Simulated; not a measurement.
# GaPS (triplet): geometry optimisation

Computed with an electronic-structure code, Gaussian basis. Level: UKS PBE0/def2-TZVP.

## 1. Starting geometry

3 atoms, charge 0, spin multiplicity 3.

Atoms are counted from 1 here; the program's logs count them from 0.

Bond lengths: Ga1–S2 2.634 Å, Ga1–P3 2.577 Å, S2–P3 2.011 Å. Angles: S2–Ga1–P3 45.4°, Ga1–S2–P3 65.8°, Ga1–P3–S2 68.8°.

Coordinates:

```xyz
3
GaPS
Ga   -1.0216   -0.5100   -0.0045
S     0.7227    1.4642    0.0124
P     1.5515   -0.3678   -0.0026
```

The start was built by rule and, where that kept it together, relaxed with GFN2-xTB. Sticks and bond lists go by distance. No spin-orbit coupling is included. 

## 2. Relaxation

File in.yaml:

```yaml
crystal:
  periodic: [false, false, false]
  atoms:
    - {symbol: Ga, position_ang: [-1.021605, -0.509953, -0.004507]}
    - {symbol: S, position_ang: [0.722659, 1.464168, 0.012351]}
    - {symbol: P, position_ang: [1.551549, -0.367829, -0.002640]}
basis:
  gaussian: {orbitals: def2-TZVP}
magnetization: {spin_polarized: true, initial_magnetization: 2}
hamiltonian: {xc: pbe0}
relax: {f_tol: 0.004, max_steps: 80}
```

Run with:

```bash
dft run in.yaml --threads 1 --pin off --events-out ev --progress --plain --max-ram 2176MiB
```

What time and memory should one allow on 1 thread of Arm Neoverse N1, shared host?

About 93 s, with a peak of 0.35 GiB.
